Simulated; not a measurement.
# Pd3C: one candidate structure, part 2 of 3

Where does Pd3C go from the start given, A15 type (Pm-3n, No. 223)?

DFT PBE, scalar-relativistic, plane waves, PAW. The steps go on from the part before.

### Step 3. Coarse relaxation

Input file input.yaml:

```yaml
crystal:
  lattice:
    - [4.7070148054, 0.0, 0.0]
    - [0.0, 4.7070148054, 0.0]
    - [0.0, 0.0, 4.7070148054]
  atoms:
    - { symbol: Pd, position: [0.0, 0.5, 0.25] }
    - { symbol: Pd, position: [0.0, 0.5, 0.75] }
    - { symbol: Pd, position: [0.25, 0.0, 0.5] }
    - { symbol: Pd, position: [0.75, 0.0, 0.5] }
    - { symbol: Pd, position: [0.5, 0.75, 0.0] }
    - { symbol: Pd, position: [0.5, 0.25, 0.0] }
    - { symbol: C, position: [0.0, 0.0, 0.0] }
    - { symbol: C, position: [0.5, 0.5, 0.5] }
basis:
  ecutwfc: 420
kpoints:
  mp_grid: { grid: [4, 4, 4] }
hamiltonian:
  xc: pbe
scf:
  occupations: { method: gaussian, width: 0.1 }
  lower_state_search: "off"
output:
  forces: true
  stress: true
  eigenvalues: true
relax:
  adjacent_minimum: "off"
  f_tol: 0.04
  max_steps: 70
  cell: { stress_tol: 0.4 }
```

The run is started by

```
$ dft run input.yaml --threads 1 --pin off --max-ram 2560MiB --backend cpu --events-out ev --progress --plain --runs-dir out
```

The log of the run:

```text
Warning: RAYON_NUM_THREADS=1 ignored (pool sized by the plan → 1); use --threads N
Engine: dft, x86_64-unknown-linux-gnu
Pseudopotentials: kind: paw
Pseudopotential: Pd, paw, valence charge 18, recommended cutoff 420 eV (normal), Pd.paw
Pseudopotential: C, paw, valence charge 4, recommended cutoff 420 eV (normal), C.paw
Functional definition: PBE
  parameter kappa = 0.804
  parameter beta = 0.06672455060314922
  exchange = pbe_x(kappa = kappa, mu = beta*pi^2/3)
  correlation = pbe_c(beta = beta)
Crystal: 8 atoms, lattice volume = 104.289 Å³
Basis set: ecut = 420 eV, 2007 PW (Γ), exchange–correlation on 64×64×64 points (8 copies of the dense FFT grid, shifted against one another)
Bands: 70, of which v1, the nominal top of the filled ones, is band 58 counted from 1 (57 counted from 0)
Symmetry: 48 space group operations
Space group: Pm-3n (ITA 223), of the structure as read, at distance tolerance 4.7e-5 Å
k-points: 10 of 64
Non-local potential: Pd, projectors of the file, l = 0: 2, l = 1: 2, l = 2: 2, l = 3: 1
Non-local potential: C, projectors of the file, l = 0: 2, l = 1: 2, l = 2: 1
PAW form: soft (Blöchl's): semilocal exchange-correlation on the pseudo side does not see the compensation charge
PAW one-centre angular grid: Pd, 590 points (default); XC on 64 Gauss nodes
PAW one-centre angular grid: C, 110 points (default); XC on 64 Gauss nodes
Initial density: superposition of atomic densities (neutral atoms: chi_scale 0, normalization atom), corrected by the library's trained network
Initial wavefunctions: pseudopotential atomic-orbital guess
Functional: x = pbe(κ = 0.804, μ = 0.2195149727645171), c = pbe(β = 0.06672455060314922)
SCF iter   1: F=—  HF=-42327.463333 eV  |F-HF|=—  |Δ(HF+E_count)|=         —  Δρ=7.53e-3  dr2=4.20e-2  ethr=1.77e-3  ⟨swp⟩=5.4  Hψ=2495  notcnv=0  defer=12
preconditioner: auto → Resta (q_TF=auto, 2.777 Å⁻¹)  ε∞=17.1  [insulator: Δε(μ)=0.154 eV  Ē_g=7.481 eV  σ=0.100 eV  W_gap=0.69  n_scr=32 (ndim 8)  ℏωp=30.0 eV  f_vac=0.000  D(μ)=7.12/eV (n_scr^D=80)  ε∞_Penn≈17.1]
SCF iter   2: F=—  HF=-42327.459505 eV  |F-HF|=—  |Δ(HF+E_count)|=   3.83e-3  Δρ=4.13e-3  dr2=1.37e-2  ethr=3.62e-5  ⟨swp⟩=1.2  Hψ=812  notcnv=0  defer=13
SCF iter   3: F=—  HF=-42327.457709 eV  |F-HF|=—  |Δ(HF+E_count)|=   1.80e-3  Δρ=3.11e-4  dr2=7.97e-5  ethr=1.18e-5  ⟨swp⟩=2.0  Hψ=859  notcnv=0  defer=13
SCF iter   4: F=—  HF=-42327.457465 eV  |F-HF|=—  |Δ(HF+E_count)|=   2.44e-4  Δρ=7.33e-5  dr2=4.49e-6  ethr=6.87e-8  ⟨swp⟩=2.0  Hψ=988  notcnv=0  defer=13
SCF iter   5: F=—  HF=-42327.457465 eV  |F-HF|=—  |Δ(HF+E_count)|=   4.60e-8  Δρ=1.67e-5  dr2=2.33e-7  ethr=3.87e-9  ⟨swp⟩=1.7  Hψ=828  notcnv=0  defer=13
SCF iter   6: F=-42327.457465 eV  HF=-42327.457465 eV  |F-HF|=2.20e-8  |Δ(HF+E_count)|=   2.22e-8  Δρ=5.62e-6  dr2=3.28e-8  ethr=8.62e-11  ⟨swp⟩=8.5  Hψ=2473  notcnv=0
SCF 1 converged in 6 iterations: F = -42327.457465 eV  dr2 = 3.28e-8
relax step   1: F+E_penalty+E_count = -42327.45746541 eV  Δ(F+E_penalty+E_count) = +0.000e0 eV  max|allowed force component| = 1.980e-17 eV/Å  Δτ_max = 0.0000 Å  P = +15.546 GPa  Ω = 104.289 Å³  (6 SCF iters, dr2 threshold 1.00e-7 eV, accepted)
Crystal: 8 atoms, lattice volume = 117.159 Å³
Basis set: ecut = 420 eV, 2301 PW (Γ), exchange–correlation on 64×64×64 points (8 copies of the dense FFT grid, shifted against one another)
Initial density: handed on by an earlier stage of this run
Initial wavefunctions: those handed on with the density
iter 1 solved again at ethr=9.90e-4 eV; its pass at ethr=3.10e-3 eV (dr2=1.15e0 eV) is discarded
SCF iter   1: F=—  HF=-42327.951542 eV  |F-HF|=—  |Δ(HF+E_count)|=         —  Δρ=2.20e-2  dr2=1.16e0  ethr=9.90e-4  ⟨swp⟩=1.2  Hψ=2891  notcnv=0
preconditioner: auto → Kerker (q_TF=auto, 2.724 Å⁻¹)  [metal: Δε(μ)=0.029 eV  Ē_g=6.801 eV  σ=0.100 eV  W_gap=0.16  n_scr=32 (ndim 8)  ℏωp=28.3 eV  f_vac=0.000  D(μ)=8.40/eV (n_scr^D=80)]
SCF iter   2: F=—  HF=-42327.840579 eV  |F-HF|=—  |Δ(HF+E_count)|=   1.11e-1  Δρ=1.24e-2  dr2=3.83e-1  ethr=9.90e-4  ⟨swp⟩=1.7  Hψ=718  notcnv=0
SCF iter   3: F=—  HF=-42327.784825 eV  |F-HF|=—  |Δ(HF+E_count)|=   5.58e-2  Δρ=1.32e-3  dr2=2.10e-3  ethr=3.31e-4  ⟨swp⟩=2.0  Hψ=790  notcnv=0
SCF iter   4: F=—  HF=-42327.785093 eV  |F-HF|=—  |Δ(HF+E_count)|=   2.68e-4  Δρ=5.66e-4  dr2=2.46e-4  ethr=1.81e-6  ⟨swp⟩=2.1  Hψ=1033  notcnv=0
SCF iter   5: F=—  HF=-42327.784325 eV  |F-HF|=—  |Δ(HF+E_count)|=   7.68e-4  Δρ=1.14e-4  dr2=2.60e-5  ethr=2.12e-7  ⟨swp⟩=2.0  Hψ=1004  notcnv=0
SCF iter   6: F=—  HF=-42327.784324 eV  |F-HF|=—  |Δ(HF+E_count)|=   1.16e-6  Δρ=2.93e-5  dr2=9.82e-7  ethr=2.24e-8  ⟨swp⟩=1.4  Hψ=714  notcnv=0
SCF iter   7: F=-42327.784323 eV  HF=-42327.784323 eV  |F-HF|=2.02e-8  |Δ(HF+E_count)|=   5.49e-8  Δρ=6.71e-6  dr2=5.03e-8  ethr=6.90e-10  ⟨swp⟩=4.0  Hψ=2116  notcnv=0
SCF 2 converged in 7 iterations: F = -42327.784323 eV  dr2 = 5.03e-8
relax step   2: F+E_penalty+E_count = -42327.78432347 eV  Δ(F+E_penalty+E_count) = -3.269e-1 eV  max|allowed force component| = 2.682e-17 eV/Å  Δτ_max = 0.0000 Å  P = -4.801 GPa  Ω = 117.159 Å³  energy of the carried Pulay correction = -1.217e-2 eV  (7 SCF iters, dr2 threshold 8.00e-7 eV, accepted)
Crystal: 8 atoms, lattice volume = 113.844 Å³
Basis set: ecut = 420 eV, 2205 PW (Γ), exchange–correlation on 64×64×64 points (8 copies of the dense FFT grid, shifted against one another)
iter 1 solved again at ethr=6.06e-5 eV; its pass at ethr=3.10e-3 eV (dr2=7.03e-2 eV) is discarded
SCF iter   1: F=—  HF=-42327.856185 eV  |F-HF|=—  |Δ(HF+E_count)|=         —  Δρ=5.35e-3  dr2=6.41e-2  ethr=6.06e-5  ⟨swp⟩=1.4  Hψ=2733  notcnv=0
preconditioner: auto → Resta (q_TF=auto, 2.737 Å⁻¹)  ε∞=18.6  [insulator: Δε(μ)=0.114 eV  Ē_g=6.836 eV  σ=0.100 eV  W_gap=0.56  n_scr=32 (ndim 8)  ℏωp=28.7 eV  f_vac=0.000  D(μ)=7.29/eV (n_scr^D=80)  ε∞_Penn≈18.6]
SCF iter   2: F=—  HF=-42327.849933 eV  |F-HF|=—  |Δ(HF+E_count)|=   6.25e-3  Δρ=2.87e-3  dr2=1.93e-2  ethr=5.53e-5  ⟨swp⟩=1.0  Hψ=700  notcnv=0
SCF iter   3: F=—  HF=-42327.847141 eV  |F-HF|=—  |Δ(HF+E_count)|=   2.79e-3  Δρ=3.04e-4  dr2=1.73e-4  ethr=1.66e-5  ⟨swp⟩=1.1  Hψ=701  notcnv=0
SCF iter   4: F=—  HF=-42327.846539 eV  |F-HF|=—  |Δ(HF+E_count)|=   6.03e-4  Δρ=1.05e-4  dr2=6.96e-6  ethr=1.49e-7  ⟨swp⟩=2.0  Hψ=913  notcnv=0
iter 5 did not close the SCF: its close was put off for the readings that it lacked (scf_convergence_deferred on its scf_iter line)
SCF iter   5: F=-42327.846539 eV  HF=-42327.846539 eV  |F-HF|=4.90e-8  |Δ(HF+E_count)|=   5.19e-8  Δρ=1.31e-5  dr2=2.02e-7  ethr=6.00e-9  ⟨swp⟩=2.0  Hψ=988  notcnv=0
SCF iter   6: F=-42327.846539 eV  HF=-42327.846539 eV  |F-HF|=4.29e-10  |Δ(HF+E_count)|=   2.29e-8  Δρ=2.78e-6  dr2=6.93e-9  ethr=1.74e-10  ⟨swp⟩=2.0  Hψ=1991  notcnv=0
SCF 3 converged in 6 iterations: F = -42327.846539 eV  dr2 = 6.93e-9
relax step   3: F+E_penalty+E_count = -42327.84653866 eV  Δ(F+E_penalty+E_count) = -6.222e-2 eV  max|allowed force component| = 4.872e-17 eV/Å  Δτ_max = 0.0000 Å  P = -0.808 GPa  Ω = 113.844 Å³  energy of the carried Pulay correction = -9.170e-3 eV  (6 SCF iters, dr2 threshold 8.00e-7 eV, accepted)
Crystal: 8 atoms, lattice volume = 113.250 Å³
iter 1 solved again at ethr=1.65e-6 eV; its pass at ethr=3.10e-3 eV (dr2=1.92e-3 eV) is discarded
SCF iter   1: F=—  HF=-42327.849528 eV  |F-HF|=—  |Δ(HF+E_count)|=         —  Δρ=9.70e-4  dr2=2.11e-3  ethr=1.65e-6  ⟨swp⟩=2.4  Hψ=2635  notcnv=0
preconditioner: auto → Resta (q_TF=auto, 2.739 Å⁻¹)  ε∞=18.4  [insulator: Δε(μ)=0.110 eV  Ē_g=6.896 eV  σ=0.100 eV  W_gap=0.54  n_scr=32 (ndim 8)  ℏωp=28.8 eV  f_vac=0.000  D(μ)=6.80/eV (n_scr^D=80)  ε∞_Penn≈18.4]
SCF iter   2: F=—  HF=-42327.849317 eV  |F-HF|=—  |Δ(HF+E_count)|=   2.11e-4  Δρ=5.20e-4  dr2=6.32e-4  ethr=1.65e-6  ⟨swp⟩=1.0  Hψ=700  notcnv=0
SCF iter   3: F=—  HF=-42327.848620 eV  |F-HF|=—  |Δ(HF+E_count)|=   6.97e-4  Δρ=5.87e-5  dr2=6.16e-6  ethr=5.45e-7  ⟨swp⟩=1.1  Hψ=701  notcnv=0
iter 4 did not close the SCF: its close was put off for the readings that it lacked (scf_convergence_deferred on its scf_iter line)
SCF iter   4: F=-42327.848620 eV  HF=-42327.848620 eV  |F-HF|=4.01e-8  |Δ(HF+E_count)|=   6.45e-7  Δρ=2.00e-5  dr2=2.54e-7  ethr=5.31e-9  ⟨swp⟩=2.1  Hψ=976  notcnv=0
iter 5 did not close the SCF: its close was put off for the readings that it lacked (scf_convergence_deferred on its scf_iter line)
SCF iter   5: F=-42327.848620 eV  HF=-42327.848620 eV  |F-HF|=8.73e-11  |Δ(HF+E_count)|=   1.23e-8  Δρ=2.71e-6  dr2=6.19e-9  ethr=2.19e-10  ⟨swp⟩=2.0  Hψ=986  notcnv=0
SCF iter   6: F=-42327.848620 eV  HF=-42327.848620 eV  |F-HF|=1.46e-11  |Δ(HF+E_count)|=  9.17e-10  Δρ=5.21e-7  dr2=2.04e-10  ethr=5.33e-12  ⟨swp⟩=1.0  Hψ=1773  notcnv=0
SCF 4 converged in 6 iterations: F = -42327.848620 eV  dr2 = 2.04e-10
relax step   4: F+E_penalty+E_count = -42327.84861963 eV  Δ(F+E_penalty+E_count) = -2.081e-3 eV  max|allowed force component| = 3.209e-17 eV/Å  Δτ_max = 0.0000 Å  P = -0.015 GPa  Ω = 113.250 Å³  energy of the carried Pulay correction = -8.623e-3 eV  (6 SCF iters, dr2 threshold 8.00e-7 eV, accepted)
Basis set: ecut = 420 eV, 2205 PW (Γ), exchange–correlation on 72×72×72 points (8 copies of the dense FFT grid, shifted against one another)
Initial wavefunctions: pseudopotential atomic-orbital guess (no wavefunctions were taken with the density)
iter 1 solved again at ethr=5.92e-8 eV; its pass at ethr=3.10e-3 eV (dr2=6.87e-5 eV) is discarded
SCF iter   1: F=—  HF=-42327.856989 eV  |F-HF|=—  |Δ(HF+E_count)|=         —  Δρ=4.53e-4  dr2=2.44e-5  ethr=5.92e-8  ⟨swp⟩=2.9  Hψ=3997  notcnv=0
preconditioner: auto → Resta (q_TF=auto, 2.739 Å⁻¹)  ε∞=18.4  [insulator: Δε(μ)=0.108 eV  Ē_g=6.900 eV  σ=0.100 eV  W_gap=0.53  n_scr=32 (ndim 8)  ℏωp=28.8 eV  f_vac=0.000  D(μ)=6.73/eV (n_scr^D=80)  ε∞_Penn≈18.4]
SCF iter   2: F=—  HF=-42327.857357 eV  |F-HF|=—  |Δ(HF+E_count)|=   3.68e-4  Δρ=2.32e-4  dr2=5.47e-6  ethr=2.10e-8  ⟨swp⟩=2.0  Hψ=739  notcnv=0
SCF iter   3: F=—  HF=-42327.857502 eV  |F-HF|=—  |Δ(HF+E_count)|=   1.45e-4  Δρ=1.70e-5  dr2=3.07e-8  ethr=4.72e-9  ⟨swp⟩=2.0  Hψ=1012  notcnv=0
iter 4 did not close the SCF: its close was put off for the readings that it lacked (scf_convergence_deferred on its scf_iter line)
SCF iter   4: F=-42327.857502 eV  HF=-42327.857502 eV  |F-HF|=2.55e-9  |Δ(HF+E_count)|=   4.81e-7  Δρ=2.45e-6  dr2=2.27e-9  ethr=2.65e-11  ⟨swp⟩=2.0  Hψ=1033  notcnv=0
iter 5 did not close the SCF: its close was put off for the readings that it lacked (scf_convergence_deferred on its scf_iter line)
SCF iter   5: F=-42327.857502 eV  HF=-42327.857502 eV  |F-HF|=1.46e-11  |Δ(HF+E_count)|=   3.34e-9  Δρ=2.13e-7  dr2=2.66e-11  ethr=1.96e-12  ⟨swp⟩=2.0  Hψ=1000  notcnv=0
SCF iter   6: F=-42327.857502 eV  HF=-42327.857502 eV  |F-HF|=0.00e0  |Δ(HF+E_count)|=  4.37e-11  Δρ=4.59e-8  dr2=2.46e-12  ethr=1.00e-12  ⟨swp⟩=1.0  Hψ=1440  notcnv=0
SCF 5 converged in 6 iterations: F = -42327.857502 eV  dr2 = 2.46e-12
relax step   5: F+E_penalty+E_count = -42327.85750241 eV  Δ(F+E_penalty+E_count) = -8.883e-3 eV  max|allowed force component| = 2.602e-17 eV/Å  Δτ_max = 0.0000 Å  P = +0.014 GPa  Ω = 113.250 Å³  stress off target by 1.41e-2 GPa  SCF on the basis re-selected at this cell (its energy is not comparable with the rows above)  (6 SCF iters)
basis re-selected at this cell: Δ(F+E_penalty+E_count) = -8.883e-3 eV, ΔP = +0.029 GPa vs the last step (what re-selecting the basis moved, of the pressure what is left beyond the Pulay correction that the steps carried, after the strain that the cell walked since its last selection, with what the two solves' SCF thresholds leave and, on support functions, any second-order correction that the steps lacked; it is no measure of the basis error at this ecutwfc). The dense FFT grid was sized anew with the basis: this SCF ran on 36×36×36 points, the steps before it on 32×32×32, so part of this shift can come from that change (see relax.cell in the input reference). This SCF's stress stands 1.41e-2 GPa from its target on what of the cell is left free (relax.cell.stress_tol is 4.00e-1 GPa) and its largest allowed force component is 2.60e-17 eV/Å (relax.f_tol is 4.00e-2 eV/Å): within both
SCF converged after 6 iterations
Free energy (F): -42327.857502 eV
Harris-Foulkes:  -42327.857502 eV  (|F-HF|=0.00e0)
Internal energy: -42327.823858 eV  (E = F + TS)
E sigma→0 (E₀):  -42327.840680 eV
Entropy (-TS):   -0.033645 eV (-4.206 meV/atom)
Fermi energy:    16.352915 eV
--- Per-component energies (eV) ---
  E_band       = -1095.356097
  E_kinetic    = 3231.558792
  E_local      = -12507.835523  (includes V_loc(G=0)·N_el)
  E_nonlocal   = 1366.295574
  E_hartree    = 5090.239619
  E_xc         = -1098.108772
  E_vxc        = -1375.378782  (∫ρ·V_xc dr)
  E_paw        = -22700.157560  (= ΣΔE_a)
  E_vpaw       = -1990.476764  (= ΣTr[D̂ρ^β])
  E_aug_tail   = 0.001237  (compensation charges beyond the density's cutoff)
  E_ewald      = -15709.817224
  E_smearing   = -0.033645  (= −TS)
  E_closure    = -0.000000  (closes the sum)
  Σ components = -42327.857502   (vs F -42327.857502, Δ=0.00e0)
--- Forces (eV/Å), atoms counted from 1 ---
  atom   1  Pd    -0.00000000     0.00000000    -0.00000000
  atom   2  Pd     0.00000000    -0.00000000     0.00000000
  atom   3  Pd     0.00000000     0.00000000     0.00000000
  atom   4  Pd    -0.00000000    -0.00000000    -0.00000000
  atom   5  Pd    -0.00000000    -0.00000000    -0.00000000
  atom   6  Pd     0.00000000     0.00000000     0.00000000
  atom   7  C     -0.00000000     0.00000000     0.00000000
  atom   8  C      0.00000000    -0.00000000     0.00000000
  max |Σ_I F_I| component: 1.39e-17 eV/Å
--- Stress (GPa, compression-positive) ---
        0.014072      -0.000000       0.000000
       -0.000000       0.014072       0.000000
        0.000000       0.000000       0.014072
  P = ⅓ Tr σ = 0.0141 GPa (0.141 kbar)
--- Band table (eV; the first three rows and the last of 10) ---
  k-point 0: bands = ["-67.6435", "-67.6242", "-67.6242", "-67.5352", "-67.5352", "-67.5352", "-33.9066", "-33.9066", "-33.8552", "-33.3587", "-33.3587", "-33.3587", "-33.2372", "-33.2372", "-33.2372", "-33.2293", "-33.2293", "-33.2293", "-33.1949", "-33.1949", "-33.1949", "-33.0964", "-33.0964", "-33.0964", "5.7779", "6.7319", "11.2631", "11.2631", "11.3683", "11.4696", "11.4696", "11.4696", "11.9105", "11.9105", "11.9105", "13.0437", "13.3732", "13.3732", "13.3732", "13.7052", "13.7052", "13.7052", "13.8133", "13.8133", "15.0621", "15.2091", "15.2091", "15.2091", "15.6040", "15.7576", "15.7576", "16.0423", "16.0423", "16.0423", "16.0523", "16.0523", "16.0523", "17.4945", "17.4945", "17.4945", "17.9474", "17.9474", "17.9474", "18.7539", "18.7539", "23.7780", "23.7780", "23.7780", "25.0168", "25.0168"]
  k-point 1: bands = ["-67.6385", "-67.6262", "-67.6135", "-67.5491", "-67.5352", "-67.5352", "-33.9026", "-33.8832", "-33.7718", "-33.3550", "-33.3550", "-33.3397", "-33.2564", "-33.2513", "-33.2513", "-33.2243", "-33.2135", "-33.2130", "-33.2130", "-33.2006", "-33.2006", "-33.2000", "-33.0967", "-33.0967", "5.9980", "6.6719", "10.9648", "11.1519", "11.6216", "11.6216", "11.8571", "11.9346", "11.9772", "12.0527", "12.0527", "12.5487", "13.0472", "13.0472", "13.1767", "13.6712", "13.8937", "13.9207", "13.9312", "13.9312", "14.8536", "15.1827", "15.1827", "15.4941", "15.5394", "15.5608", "15.6373", "15.9275", "15.9275", "16.0415", "16.0415", "16.1720", "16.2139", "16.4297", "17.2741", "17.2741", "17.4927", "17.9232", "17.9232", "19.6613", "19.8169", "22.2096", "23.1546", "23.1546", "23.8976", "25.3351"]
  k-point 2: bands = ["-67.6315", "-67.6315", "-67.5823", "-67.5823", "-67.5352", "-67.5352", "-33.8922", "-33.8922", "-33.4994", "-33.4994", "-33.3515", "-33.3515", "-33.2953", "-33.2953", "-33.2554", "-33.2554", "-33.2140", "-33.2140", "-33.2122", "-33.2122", "-33.1989", "-33.1989", "-33.0970", "-33.0970", "6.4250", "6.4250", "10.7972", "10.7972", "11.8788", "11.8788", "11.9440", "11.9440", "12.0270", "12.0270", "13.1110", "13.1110", "13.3146", "13.3146", "13.4679", "13.4679", "13.4732", "13.4732", "13.5696", "13.5696", "14.5643", "14.5643", "15.1980", "15.1980", "15.3669", "15.3669", "15.7747", "15.7747", "15.8046", "15.8046", "16.2699", "16.2699", "16.4938", "16.4938", "16.7057", "16.7057", "17.9170", "17.9170", "19.1523", "19.1523", "20.4613", "20.4613", "22.6782", "22.6782", "25.2461", "25.2461"]
  k-point 9: bands = ["-67.5831", "-67.5831", "-67.5831", "-67.5831", "-67.5831", "-67.5831", "-33.5049", "-33.5049", "-33.5049", "-33.5049", "-33.5049", "-33.5049", "-33.3246", "-33.3246", "-33.2501", "-33.2501", "-33.2501", "-33.2501", "-33.2501", "-33.2501", "-33.2199", "-33.2199", "-33.2199", "-33.2199", "6.7444", "6.7444", "12.2016", "12.2016", "12.2016", "12.2016", "12.2016", "12.2016", "12.9382", "12.9382", "12.9382", "12.9382", "12.9382", "12.9382", "13.6751", "13.6751", "13.6751", "13.6751", "13.6751", "13.6751", "13.8884", "13.8884", "13.8884", "13.8884", "15.2458", "15.2458", "15.2458", "15.2458", "15.2458", "15.2458", "15.4174", "15.4174", "16.0927", "16.0927", "16.0927", "16.0927", "16.0927", "16.0927", "21.6065", "21.6065", "21.6065", "21.6065", "21.6065", "21.6065", "22.8737", "22.8737"]
--- Relaxed structure (4 steps of the walk, 4 accepted, 1 SCFs on fresh bases) ---
  F+E_penalty+E_count = -42327.85750241 eV   max|allowed force component| = 2.602e-17 eV/Å   (the final SCF, on the basis selected at the relaxed cell)
  cell:  # Å, volume = 113.2498 Å³
    - [4.838148677788912, 3.5950692295228405e-33, -5.135813185032629e-34]
    - [2.5679065925163135e-34, 4.8381486777889116, -2.5679065925163143e-34]
    - [8.987673073807101e-34, -2.5679065925163143e-34, 4.8381486777889116]
  atoms:
    - { symbol: Pd, position: [4.834021134561366e-34, 0.49999999999999994, 0.24999999999999997] }
    - { symbol: Pd, position: [4.797793280133617e-34, 0.49999999999999994, 0.7499999999999999] }
    - { symbol: Pd, position: [0.25, -3.2136237927673063e-34, 0.49999999999999994] }
    - { symbol: Pd, position: [0.7499999999999999, -4.321769928204308e-34, 0.49999999999999994] }
    - { symbol: Pd, position: [0.5, 0.7499999999999999, -3.6707340736350683e-35] }
    - { symbol: Pd, position: [0.5, 0.24999999999999997, 1.61427057229525e-35] }
    - { symbol: C, position: [-4.212287221073394e-34, 5.178452132907529e-34, -4.096944125726224e-35] }
    - { symbol: C, position: [0.5, 0.49999999999999994, 0.49999999999999994] }
```

Wall time 12 s (1 thread of Intel Xeon 6975P-C (Granite Rapids), shared host); peak memory 0.45 GiB.

Step by step:

```csv
step,energy from step 1 (eV/cell),largest force component (eV/Å),pressure (GPa),volume (Å³)
1,0.0000,0.0000,15.55,104.29
2,-0.3269,0.0000,-4.80,117.16
3,-0.3891,0.0000,-0.81,113.84
4,-0.3912,0.0000,-0.02,113.25
5,-0.4000,0.0000,0.01,113.25
```

Step 1 is the start. Step 5 repeats the geometry before it on a plane-wave basis chosen anew for that cell, so its energy need not be comparable with the rows above.

|  | before | after | change |
| --- | --- | --- | --- |
| a (Å) | 4.707 | 4.838 | +2.8 % |
| b (Å) | 4.707 | 4.838 | +2.8 % |
| c (Å) | 4.707 | 4.838 | +2.8 % |
| volume (Å³/atom) | 13.04 | 14.16 | +8.6 % |
| shortest distance (Å) | 2.354 | 2.419 | +2.8 % |
| space group (0.01 Å) | Pm-3n | Pm-3n | same |

The run keeps the 48 symmetry operations of the start, so it could not have lowered the symmetry.

(Continued in part 3 of 3.)
